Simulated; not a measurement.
# Ga2C3: one candidate structure, part 3 of 3

Aim: relax Ga2C3 from this start, corundum type (R-3c, No. 167), and see where it ends.

DFT PBE, scalar-relativistic, plane waves, PAW. Earlier steps stand in the parts before.

## (4) Relaxing cell and atoms

input.yaml reads:

```yaml
crystal:
  lattice:
    - [2.8207824451, 1.628579504, 4.1391298561]
    - [-2.8207824451, 1.628579504, 4.1391298561]
    - [0.0, -3.2571590081, 4.1391298561]
  atoms:
    - { symbol: Ga, position: [0.861577908, 0.861577908, 0.861577908] }
    - { symbol: Ga, position: [0.638422092, 0.638422092, 0.638422092] }
    - { symbol: Ga, position: [0.138422092, 0.138422092, 0.138422092] }
    - { symbol: Ga, position: [0.361577908, 0.361577908, 0.361577908] }
    - { symbol: C, position: [0.0672980433, 0.4327019567, 0.75] }
    - { symbol: C, position: [0.75, 0.0672980433, 0.4327019567] }
    - { symbol: C, position: [0.4327019567, 0.75, 0.0672980433] }
    - { symbol: C, position: [0.9327019567, 0.5672980433, 0.25] }
    - { symbol: C, position: [0.25, 0.9327019567, 0.5672980433] }
    - { symbol: C, position: [0.5672980433, 0.25, 0.9327019567] }
basis:
  ecutwfc: 420
kpoints:
  mp_grid: { grid: [12, 12, 12] }
hamiltonian:
  xc: pbe
scf:
  occupations: { method: gaussian, width: 0.1 }
output:
  forces: true
  stress: true
  eigenvalues: true
relax:
  adjacent_minimum: "off"
  f_tol: 0.01
  max_steps: 80
  cell: { stress_tol: 0.05 }
```

Run with:

```console
> dft run input.yaml --threads 1 --pin off --max-ram 2560MiB --backend cpu --events-out ev --progress --plain --runs-dir out
```

Output:

```text
Warning: RAYON_NUM_THREADS=1 ignored (pool sized by the plan → 1); use --threads N
Engine: dft, aarch64-unknown-linux-gnu
Pseudopotentials: kind: paw
Pseudopotential: Ga, paw, valence charge 13, recommended cutoff 420 eV (normal), Ga.paw
Pseudopotential: C, paw, valence charge 4, recommended cutoff 420 eV (normal), C.paw
Functional definition: PBE
  parameter kappa = 0.804
  parameter beta = 0.06672455060314922
  exchange = pbe_x(kappa = kappa, mu = beta*pi^2/3)
  correlation = pbe_c(beta = beta)
Crystal: 10 atoms, lattice volume = 114.088 Å³
Basis set: ecut = 420 eV, 2203 PW (Γ), exchange–correlation on 72×72×72 points (8 copies of the dense FFT grid, shifted against one another)
Bands: 48, of which v1, the nominal top of the filled ones, is band 38 counted from 1 (37 counted from 0)
Symmetry: 12 space group operations
Space group: R-3c (ITA 167), of the structure as read, at distance tolerance 4.9e-5 Å
k-points: 189 of 1728
Non-local potential: Ga, projectors of the file, l = 0: 2, l = 1: 2, l = 2: 3, l = 3: 1
Non-local potential: C, projectors of the file, l = 0: 2, l = 1: 2, l = 2: 1
PAW form: soft (Blöchl's): semilocal exchange-correlation on the pseudo side does not see the compensation charge
PAW one-centre angular grid: Ga, 590 points (default); XC on 64 Gauss nodes
PAW one-centre angular grid: C, 110 points (default); XC on 64 Gauss nodes
Initial density: superposition of atomic densities (neutral atoms: chi_scale 0, normalization atom), corrected by the library's trained network
Initial wavefunctions: pseudopotential atomic-orbital guess
Functional: x = pbe(κ = 0.804, μ = 0.2195149727645171), c = pbe(β = 0.06672455060314922)
SCF iter   1: F=—  HF=-16617.661627 eV  |F-HF|=—  |Δ(HF+E_count)|=         —  Δρ=2.80e-3  dr2=6.83e-3  ethr=1.77e-3  ⟨swp⟩=6.3  Hψ=32445  notcnv=0
preconditioner: auto → Kerker (q_TF=auto, 2.550 Å⁻¹)  [metal: Δε(μ)=0.003 eV  Ē_g=13.163 eV  σ=0.100 eV  W_gap=0.02  n_scr=26 (ndim 8)  ℏωp=30.3 eV  f_vac=0.000  D(μ)=4.43/eV (n_scr^D=32)]
SCF iter   2: F=—  HF=-16617.661669 eV  |F-HF|=—  |Δ(HF+E_count)|=   4.16e-5  Δρ=1.65e-3  dr2=2.63e-3  ethr=8.99e-6  ⟨swp⟩=2.0  Hψ=12823  notcnv=0
SCF iter   3: F=—  HF=-16617.661948 eV  |F-HF|=—  |Δ(HF+E_count)|=   2.80e-4  Δρ=5.57e-4  dr2=4.40e-4  ethr=3.46e-6  ⟨swp⟩=2.8  Hψ=16548  notcnv=0
SCF iter   4: F=—  HF=-16617.661743 eV  |F-HF|=—  |Δ(HF+E_count)|=   2.05e-4  Δρ=2.36e-4  dr2=6.42e-5  ethr=5.79e-7  ⟨swp⟩=2.0  Hψ=15288  notcnv=0
SCF iter   5: F=—  HF=-16617.661769 eV  |F-HF|=—  |Δ(HF+E_count)|=   2.54e-5  Δρ=7.23e-5  dr2=5.64e-6  ethr=8.45e-8  ⟨swp⟩=2.0  Hψ=15319  notcnv=0
SCF iter   6: F=—  HF=-16617.661771 eV  |F-HF|=—  |Δ(HF+E_count)|=   2.09e-6  Δρ=2.36e-5  dr2=6.44e-7  ethr=7.43e-9  ⟨swp⟩=2.0  Hψ=14824  notcnv=0
SCF iter   7: F=-16617.661771 eV  HF=-16617.661771 eV  |F-HF|=2.66e-9  |Δ(HF+E_count)|=   5.57e-8  Δρ=4.80e-6  dr2=3.05e-8  ethr=1.32e-10  ⟨swp⟩=7.0  Hψ=39968  notcnv=0
SCF 1 converged in 7 iterations: F = -16617.661771 eV  dr2 = 3.05e-8
relax step   1: F+E_penalty+E_count = -16617.66177102 eV  Δ(F+E_penalty+E_count) = +0.000e0 eV  max|allowed force component| = 8.889e-3 eV/Å  Δτ_max = 0.0000 Å  P = -0.027 GPa  Ω = 114.088 Å³  (7 SCF iters, dr2 threshold 1.00e-7 eV, accepted)
Crystal: 10 atoms, lattice volume = 114.227 Å³
Initial density: handed on by an earlier stage of this run
Initial wavefunctions: those handed on with the density
iter 1 solved again at ethr=7.99e-8 eV; its pass at ethr=3.10e-3 eV (dr2=6.07e-5 eV) is discarded
SCF iter   1: F=—  HF=-16617.662134 eV  |F-HF|=—  |Δ(HF+E_count)|=         —  Δρ=3.25e-4  dr2=4.78e-5  ethr=7.99e-8  ⟨swp⟩=3.0  Hψ=42021  notcnv=0
preconditioner: auto → Kerker (q_TF=auto, 2.549 Å⁻¹)  [metal: Δε(μ)=0.005 eV  Ē_g=13.177 eV  σ=0.100 eV  W_gap=0.03  n_scr=26 (ndim 8)  ℏωp=30.3 eV  f_vac=0.000  D(μ)=4.44/eV (n_scr^D=32)]
SCF iter   2: F=—  HF=-16617.662155 eV  |F-HF|=—  |Δ(HF+E_count)|=   2.14e-5  Δρ=1.83e-4  dr2=1.64e-5  ethr=6.29e-8  ⟨swp⟩=1.0  Hψ=9072  notcnv=0
SCF iter   3: F=—  HF=-16617.662159 eV  |F-HF|=—  |Δ(HF+E_count)|=   3.77e-6  Δρ=3.85e-5  dr2=1.17e-6  ethr=2.15e-8  ⟨swp⟩=2.6  Hψ=16780  notcnv=0
iter 4 did not close the SCF: its close was put off for the readings that it lacked (scf_convergence_deferred on its scf_iter line)
SCF iter   4: F=-16617.662158 eV  HF=-16617.662158 eV  |F-HF|=9.83e-8  |Δ(HF+E_count)|=   8.80e-7  Δρ=1.63e-5  dr2=2.06e-7  ethr=1.54e-9  ⟨swp⟩=2.0  Hψ=14274  notcnv=0
iter 5 did not close the SCF: its close was put off for the readings that it lacked (scf_convergence_deferred on its scf_iter line)
SCF iter   5: F=-16617.662158 eV  HF=-16617.662158 eV  |F-HF|=6.46e-9  |Δ(HF+E_count)|=   1.13e-7  Δρ=3.58e-6  dr2=1.04e-8  ethr=2.71e-10  ⟨swp⟩=3.0  Hψ=17559  notcnv=0
SCF iter   6: F=-16617.662158 eV  HF=-16617.662158 eV  |F-HF|=4.40e-10  |Δ(HF+E_count)|=   7.61e-9  Δρ=7.93e-7  dr2=6.39e-10  ethr=1.37e-11  ⟨swp⟩=1.6  Hψ=27305  notcnv=0
SCF 2 converged in 6 iterations: F = -16617.662158 eV  dr2 = 6.39e-10
relax step   2: F+E_penalty+E_count = -16617.66215847 eV  Δ(F+E_penalty+E_count) = -3.875e-4 eV  max|allowed force component| = 4.209e-3 eV/Å  Δτ_max = 0.0018 Å  P = -0.068 GPa  Ω = 114.227 Å³  energy of the carried Pulay correction = -2.356e-4 eV  (6 SCF iters, dr2 threshold 2.68e-7 eV, accepted)
Crystal: 10 atoms, lattice volume = 114.169 Å³
iter 1 solved again at ethr=6.50e-9 eV; its pass at ethr=3.10e-3 eV (dr2=4.94e-6 eV) is discarded
SCF iter   1: F=—  HF=-16617.662277 eV  |F-HF|=—  |Δ(HF+E_count)|=         —  Δρ=8.06e-5  dr2=5.05e-6  ethr=6.50e-9  ⟨swp⟩=2.0  Hψ=39082  notcnv=0
preconditioner: auto → Kerker (q_TF=auto, 2.549 Å⁻¹)  [metal: Δε(μ)=0.005 eV  Ē_g=13.179 eV  σ=0.100 eV  W_gap=0.03  n_scr=26 (ndim 8)  ℏωp=30.3 eV  f_vac=0.000  D(μ)=4.43/eV (n_scr^D=32)]
SCF iter   2: F=—  HF=-16617.662295 eV  |F-HF|=—  |Δ(HF+E_count)|=   1.75e-5  Δρ=4.38e-5  dr2=1.55e-6  ethr=6.50e-9  ⟨swp⟩=1.0  Hψ=9072  notcnv=0
SCF iter   3: F=—  HF=-16617.662295 eV  |F-HF|=—  |Δ(HF+E_count)|=   2.98e-7  Δρ=6.77e-6  dr2=5.37e-8  ethr=2.04e-9  ⟨swp⟩=2.0  Hψ=12234  notcnv=0
SCF iter   4: F=—  HF=-16617.662295 eV  |F-HF|=—  |Δ(HF+E_count)|=   1.67e-9  Δρ=3.94e-6  dr2=1.55e-8  ethr=7.07e-11  ⟨swp⟩=2.0  Hψ=16202  notcnv=0
iter 5 did not close the SCF: its close was put off for the readings that it lacked (scf_convergence_deferred on its scf_iter line)
SCF iter   5: F=-16617.662295 eV  HF=-16617.662295 eV  |F-HF|=9.20e-10  |Δ(HF+E_count)|=   5.11e-9  Δρ=1.22e-6  dr2=2.13e-9  ethr=2.04e-11  ⟨swp⟩=2.6  Hψ=15631  notcnv=0
SCF iter   6: F=-16617.662295 eV  HF=-16617.662295 eV  |F-HF|=2.18e-11  |Δ(HF+E_count)|=  1.06e-10  Δρ=2.52e-7  dr2=1.17e-10  ethr=2.80e-12  ⟨swp⟩=1.9  Hψ=28164  notcnv=0
SCF 3 converged in 6 iterations: F = -16617.662295 eV  dr2 = 1.17e-10
relax step   3: F+E_penalty+E_count = -16617.66229463 eV  Δ(F+E_penalty+E_count) = -1.362e-4 eV  max|allowed force component| = 2.674e-3 eV/Å  Δτ_max = 0.0004 Å  P = -0.007 GPa  Ω = 114.169 Å³  energy of the carried Pulay correction = -1.233e-4 eV  (6 SCF iters, dr2 threshold 1.55e-8 eV, accepted)
Initial wavefunctions: pseudopotential atomic-orbital guess (no wavefunctions were taken with the density)
iter 1 solved again at ethr=9.98e-8 eV; its pass at ethr=3.10e-3 eV (dr2=7.59e-5 eV) is discarded
SCF iter   1: F=—  HF=-16617.662239 eV  |F-HF|=—  |Δ(HF+E_count)|=         —  Δρ=1.44e-4  dr2=4.98e-7  ethr=9.98e-8  ⟨swp⟩=3.0  Hψ=52225  notcnv=0
preconditioner: auto → Kerker (q_TF=auto, 2.549 Å⁻¹)  [metal: Δε(μ)=0.005 eV  Ē_g=13.180 eV  σ=0.100 eV  W_gap=0.03  n_scr=26 (ndim 8)  ℏωp=30.3 eV  f_vac=0.000  D(μ)=4.43/eV (n_scr^D=32)]
SCF iter   2: F=—  HF=-16617.662376 eV  |F-HF|=—  |Δ(HF+E_count)|=   1.37e-4  Δρ=7.30e-5  dr2=1.29e-7  ethr=6.56e-10  ⟨swp⟩=2.0  Hψ=11517  notcnv=0
SCF iter   3: F=—  HF=-16617.662417 eV  |F-HF|=—  |Δ(HF+E_count)|=   4.02e-5  Δρ=1.28e-6  dr2=7.74e-10  ethr=1.70e-10  ⟨swp⟩=2.4  Hψ=11621  notcnv=0
iter 4 did not close the SCF: its close was put off for the readings that it lacked (scf_convergence_deferred on its scf_iter line)
SCF iter   4: F=-16617.662417 eV  HF=-16617.662417 eV  |F-HF|=1.06e-10  |Δ(HF+E_count)|=  6.44e-10  Δρ=3.06e-7  dr2=2.37e-11  ethr=1.02e-12  ⟨swp⟩=2.0  Hψ=16295  notcnv=0
iter 5 did not close the SCF: its close was put off for the readings that it lacked (scf_convergence_deferred on its scf_iter line)
SCF iter   5: F=-16617.662417 eV  HF=-16617.662417 eV  |F-HF|=2.18e-11  |Δ(HF+E_count)|=  8.37e-11  Δρ=1.34e-7  dr2=4.55e-12  ethr=1.00e-12  ⟨swp⟩=1.0  Hψ=9072  notcnv=0
iter 6 did not close the SCF: its close was put off for the readings that it lacked (scf_convergence_deferred on its scf_iter line)
SCF iter   6: F=-16617.662417 eV  HF=-16617.662417 eV  |F-HF|=0.00e0  |Δ(HF+E_count)|=  2.55e-11  Δρ=1.47e-8  dr2=1.17e-13  ethr=1.00e-12  ⟨swp⟩=1.0  Hψ=9072  notcnv=0
iter 7 did not close the SCF: its close was put off for the readings that it lacked (scf_convergence_deferred on its scf_iter line)
SCF iter   7: F=-16617.662417 eV  HF=-16617.662417 eV  |F-HF|=0.00e0  |Δ(HF+E_count)|=    0.00e0  Δρ=2.23e-9  dr2=5.07e-15  ethr=1.00e-12  ⟨swp⟩=1.0  Hψ=9072  notcnv=0
SCF iter   8: F=-16617.662417 eV  HF=-16617.662417 eV  |F-HF|=3.64e-12  |Δ(HF+E_count)|=  7.28e-12  Δρ=5.14e-10  dr2=3.04e-16  ethr=1.00e-12  ⟨swp⟩=1.0  Hψ=18900  notcnv=0
SCF 4 converged in 8 iterations: F = -16617.662417 eV  dr2 = 3.04e-16
relax step   4: F+E_penalty+E_count = -16617.66241658 eV  Δ(F+E_penalty+E_count) = -1.219e-4 eV  max|allowed force component| = 2.676e-3 eV/Å  Δτ_max = 0.0000 Å  P = -0.006 GPa  Ω = 114.169 Å³  stress off target by 7.73e-3 GPa  SCF on the basis re-selected at this cell (its energy is not comparable with the rows above)  (8 SCF iters)
basis re-selected at this cell: Δ(F+E_penalty+E_count) = -1.219e-4 eV, ΔP = +0.001 GPa vs the last step (what re-selecting the basis moved, of the pressure what is left beyond the Pulay correction that the steps carried, after the strain that the cell walked since its last selection, with what the two solves' SCF thresholds leave and, on support functions, any second-order correction that the steps lacked; it is no measure of the basis error at this ecutwfc). This SCF's stress stands 7.73e-3 GPa from its target on what of the cell is left free (relax.cell.stress_tol is 5.00e-2 GPa) and its largest allowed force component is 2.68e-3 eV/Å (relax.f_tol is 1.00e-2 eV/Å): within both
SCF converged after 8 iterations
Free energy (F): -16617.662417 eV
Harris-Foulkes:  -16617.662417 eV  (|F-HF|=3.64e-12)
Internal energy: -16617.640260 eV  (E = F + TS)
E sigma→0 (E₀):  -16617.651338 eV
Entropy (-TS):   -0.022156 eV (-2.216 meV/atom)
Fermi energy:    9.266921 eV
--- Per-component energies (eV) ---
  E_band       = -61.146154
  E_kinetic    = 951.239367
  E_local      = -7825.199704  (includes V_loc(G=0)·N_el)
  E_nonlocal   = 1872.536020
  E_hartree    = 3599.867359
  E_xc         = -552.696480
  E_vxc        = -574.029435  (∫ρ·V_xc dr)
  E_paw        = -8549.470600  (= ΣΔE_a)
  E_vpaw       = -1685.426540  (= ΣTr[D̂ρ^β])
  E_aug_tail   = -0.000581  (compensation charges beyond the density's cutoff)
  E_ewald      = -6113.915641
  E_smearing   = -0.022156  (= −TS)
  E_closure    = -0.000000  (closes the sum)
  Σ components = -16617.662417   (vs F -16617.662417, Δ=0.00e0)
--- Forces (eV/Å), atoms counted from 1 ---
  atom   1  Ga    -0.00000000     0.00000000    -0.00026450
  atom   2  Ga    -0.00000000    -0.00000000     0.00026450
  atom   3  Ga     0.00000000    -0.00000000     0.00026450
  atom   4  Ga     0.00000000     0.00000000    -0.00026450
  atom   5  C     -0.00267615    -0.00000000    -0.00000000
  atom   6  C      0.00133807    -0.00231761    -0.00000000
  atom   7  C      0.00133807     0.00231761     0.00000000
  atom   8  C      0.00267615     0.00000000     0.00000000
  atom   9  C     -0.00133807     0.00231761     0.00000000
  atom  10  C     -0.00133807    -0.00231761    -0.00000000
  max |Σ_I F_I| component: 1.16e-17 eV/Å
--- Stress (GPa, compression-positive) ---
       -0.007732       0.000000       0.000000
        0.000000      -0.007732      -0.000000
        0.000000      -0.000000      -0.003990
  P = ⅓ Tr σ = -0.0065 GPa (-0.065 kbar)
--- Band table (eV; the first three rows and the last of 189) ---
  k-point 0: bands = ["-5.2985", "-5.2985", "-5.2491", "-5.0667", "-5.0667", "-5.0270", "-5.0187", "-5.0187", "-4.9278", "-4.9278", "-4.8842", "-4.8624", "-4.8624", "-4.8480", "-4.8480", "-4.8132", "-4.7991", "-4.7991", "-4.7625", "-4.7625", "-4.7536", "-0.3591", "-0.3591", "0.6217", "0.6217", "0.7105", "1.9372", "2.3206", "4.2067", "4.2067", "4.8029", "5.5601", "5.6550", "5.8370", "5.8370", "9.5511", "9.5511", "9.5572", "9.5572", "10.9544", "10.9544", "11.0786", "11.0786", "11.9818", "14.4554", "15.0663", "15.4827", "16.9264"]
  k-point 1: bands = ["-5.2988", "-5.2956", "-5.2229", "-5.0738", "-5.0702", "-5.0345", "-5.0147", "-5.0086", "-4.9306", "-4.9290", "-4.8839", "-4.8638", "-4.8577", "-4.8494", "-4.8486", "-4.7999", "-4.7990", "-4.7981", "-4.7636", "-4.7626", "-4.7478", "-0.5642", "-0.3776", "0.5326", "0.6501", "0.6992", "2.0325", "2.4646", "3.9476", "4.2946", "5.0103", "5.4135", "5.5679", "6.0614", "6.3067", "9.0718", "9.1164", "9.8111", "9.8357", "10.6011", "10.9331", "11.0745", "11.2804", "11.9447", "14.6113", "15.2174", "15.4491", "16.8190"]
  k-point 2: bands = ["-5.2914", "-5.2866", "-5.1680", "-5.0915", "-5.0806", "-5.0409", "-5.0027", "-4.9973", "-4.9364", "-4.9323", "-4.8828", "-4.8651", "-4.8536", "-4.8510", "-4.8465", "-4.7985", "-4.7963", "-4.7824", "-4.7702", "-4.7628", "-4.6907", "-1.0653", "-0.4167", "0.3459", "0.6819", "0.7119", "2.2809", "2.6958", "3.5819", "4.5963", "4.8446", "5.7732", "5.8450", "6.5245", "6.9246", "8.4036", "8.5650", "9.8326", "9.9714", "10.1274", "10.8514", "11.0704", "11.3576", "11.8374", "14.9615", "15.3730", "15.6077", "16.5325"]
  k-point 188: bands = ["-5.1944", "-5.1944", "-5.1944", "-5.1944", "-5.0103", "-5.0103", "-4.9520", "-4.9520", "-4.9520", "-4.9520", "-4.9305", "-4.9305", "-4.8569", "-4.8569", "-4.8569", "-4.8569", "-4.7770", "-4.7770", "-4.7770", "-4.7770", "-3.1049", "-3.1049", "-0.1833", "-0.1833", "-0.1833", "-0.1833", "2.0493", "2.0493", "6.1587", "6.1587", "6.1587", "6.1587", "6.6904", "6.6904", "8.9111", "8.9111", "9.4571", "9.4571", "9.4571", "9.4571", "9.9943", "9.9943", "9.9943", "9.9943", "15.0864", "15.0864", "15.8288", "15.8288"]
--- Relaxed structure (3 steps of the walk, 3 accepted, 1 SCFs on fresh bases) ---
  F+E_penalty+E_count = -16617.66241658 eV   max|allowed force component| = 2.676e-3 eV/Å   (the final SCF, on the basis selected at the relaxed cell)
  cell:  # Å, volume = 114.1686 Å³
    - [2.8169985789733945, 1.6263948878603591, 4.153198636598594]
    - [-2.8169985789733945, 1.6263948878603591, 4.153198636598594]
    - [-5.425004843612557e-34, -3.2527897757708883, 4.153198636578947]
  atoms:
    - { symbol: Ga, position: [0.8615463324831044, 0.8615463324831044, 0.8615463324831042] }
    - { symbol: Ga, position: [0.638453667516896, 0.638453667516896, 0.6384536675168959] }
    - { symbol: Ga, position: [0.13845366751689597, 0.13845366751689597, 0.13845366751689592] }
    - { symbol: Ga, position: [0.3615463324831042, 0.3615463324831042, 0.36154633248310414] }
    - { symbol: C, position: [0.06689653024909359, 0.4331034697509065, 0.75] }
    - { symbol: C, position: [0.7500000000000002, 0.06689653024909364, 0.43310346975090647] }
    - { symbol: C, position: [0.43310346975090663, 0.7500000000000002, 0.06689653024909348] }
    - { symbol: C, position: [0.9331034697509066, 0.5668965302490937, 0.25000000000000006] }
    - { symbol: C, position: [0.25000000000000006, 0.9331034697509066, 0.5668965302490936] }
    - { symbol: C, position: [0.5668965302490936, 0.2500000000000001, 0.9331034697509066] }
```

Wall time 5.2 min (1 thread of Arm Neoverse V1, shared host); peak memory 0.92 GiB.

The steps of the relaxation:

| step | E - E(step 1) (eV/cell) | largest force component (eV/Å) | pressure (GPa) | volume (Å³) |
| --- | --- | --- | --- | --- |
| 1 | 0.0000 | 0.0089 | -0.03 | 114.09 |
| 2 | -0.0004 | 0.0042 | -0.07 | 114.23 |
| 3 | -0.0005 | 0.0027 | -0.01 | 114.17 |
| 4 | -0.0006 | 0.0027 | -0.01 | 114.17 |

Step 1 is the start. Step 4 repeats the geometry before it on a plane-wave basis chosen anew for that cell, so its energy need not be comparable with the rows above.

Lengths and angles in the start's conventional setting:

|  | before | after | change |
| --- | --- | --- | --- |
| a (Å) | 5.642 | 5.634 | -0.1 % |
| b (Å) | 5.642 | 5.634 | -0.1 % |
| c (Å) | 12.417 | 12.460 | +0.3 % |
| volume (Å³/atom) | 11.41 | 11.42 | +0.1 % |
| shortest distance (Å) | 2.045 | 2.045 | 0.0 % |
| space group (0.01 Å) | R-3c | R-3c | same |

The run keeps the 12 symmetry operations of the start, so it could not have lowered the symmetry.

## (5) Variant: xc revpbe, preconditioner kerker, ecutwfc left out

input.yaml reads:

```yaml
crystal:
  lattice:
    - [2.816998579, 1.6263948879, 4.1531986366]
    - [-2.816998579, 1.6263948879, 4.1531986366]
    - [0.0, -3.2527897758, 4.1531986366]
  atoms:
    - { symbol: Ga, position: [0.8615463325, 0.8615463325, 0.8615463325] }
    - { symbol: Ga, position: [0.6384536675, 0.6384536675, 0.6384536675] }
    - { symbol: Ga, position: [0.1384536675, 0.1384536675, 0.1384536675] }
    - { symbol: Ga, position: [0.3615463325, 0.3615463325, 0.3615463325] }
    - { symbol: C, position: [0.0668965302, 0.4331034698, 0.75] }
    - { symbol: C, position: [0.75, 0.0668965302, 0.4331034698] }
    - { symbol: C, position: [0.4331034698, 0.75, 0.0668965302] }
    - { symbol: C, position: [0.9331034698, 0.5668965302, 0.25] }
    - { symbol: C, position: [0.25, 0.9331034698, 0.5668965302] }
    - { symbol: C, position: [0.5668965302, 0.25, 0.9331034698] }
kpoints:
  mp_grid: { grid: [12, 12, 12] }
hamiltonian:
  xc: revpbe
scf:
  occupations: { method: gaussian, width: 0.1 }
  mixing: { preconditioner: kerker }
output:
  forces: true
  eigenvalues: true
  stress: true
```

Run with:

```console
> dft run input.yaml --threads 1 --pin off --max-ram 2560MiB --backend cpu --events-out ev --progress --plain --runs-dir out
```

Output, cut to the lines that bear on the results:

```text
Warning: RAYON_NUM_THREADS=1 ignored (pool sized by the plan → 1); use --threads N
[...]
Pseudopotentials: kind: paw
Pseudopotential: Ga, paw, valence charge 13, recommended cutoff 420 eV (normal), Ga.paw
Pseudopotential: C, paw, valence charge 4, recommended cutoff 420 eV (normal), C.paw
Functional definition: revPBE
[...]
Crystal: 10 atoms, lattice volume = 114.169 Å³
[...]
  atom   5  C     -0.01747349     0.00000000    -0.00000000
  atom   6  C      0.00873675    -0.01513249     0.00000000
  atom   7  C      0.00873675     0.01513249    -0.00000000
  atom   8  C      0.01747349     0.00000000    -0.00000000
[...]
--- Stress (GPa, compression-positive) ---
        2.682666      -0.000000      -0.000000
        0.000000       2.682666      -0.000000
       -0.000000      -0.000000       2.072878
  P = ⅓ Tr σ = 2.4794 GPa (24.794 kbar)
--- Band table (eV; the first three rows and the last of 189) ---
[...]
```

Wall time 71 s (1 thread of Arm Neoverse V1, shared host); peak memory 0.86 GiB.

```csv
run,ending,energy change,pressure (GPa),gap (eV),force (eV/Å),cycles,time
step 4,converged,-,0.0,0.00,0.00,-,5.2 min
variant,converged,not comparable,2.5,0.00,0.02,7,71 s
```

After a change of functional the difference of the totals has no physical meaning; the pressure goes from 0.0 to 2.5 GPa. At this fixed cell a higher pressure means that this functional prefers a larger volume than the reference.

## (6) Results

The summary covers parts 1 to 3. Changes of volume or cell count from the first structure of part 1.

Formation energies count from the elements, computed with the same settings in runs not shown here.

| quantity | value |
| --- | --- |
| cell (conventional) | a = 5.634 Å, b = 5.634 Å, c = 12.460 Å, α = 90.00°, β = 90.00°, γ = 120.00° |
| space group | R-3c (No. 167) |
| volume | 11.42 Å³/atom |
| gap on the mesh | none (metal) |
| formation energy from the elements | +2.009 eV/atom |

In words: The space group stayed R-3c, and from the first guess the volume went from 11.78 to 11.42 Å³/atom. The formation energy of +2.01 eV/atom is positive, so the elements lie lower than this structure; another structure of the compound can lie lower.
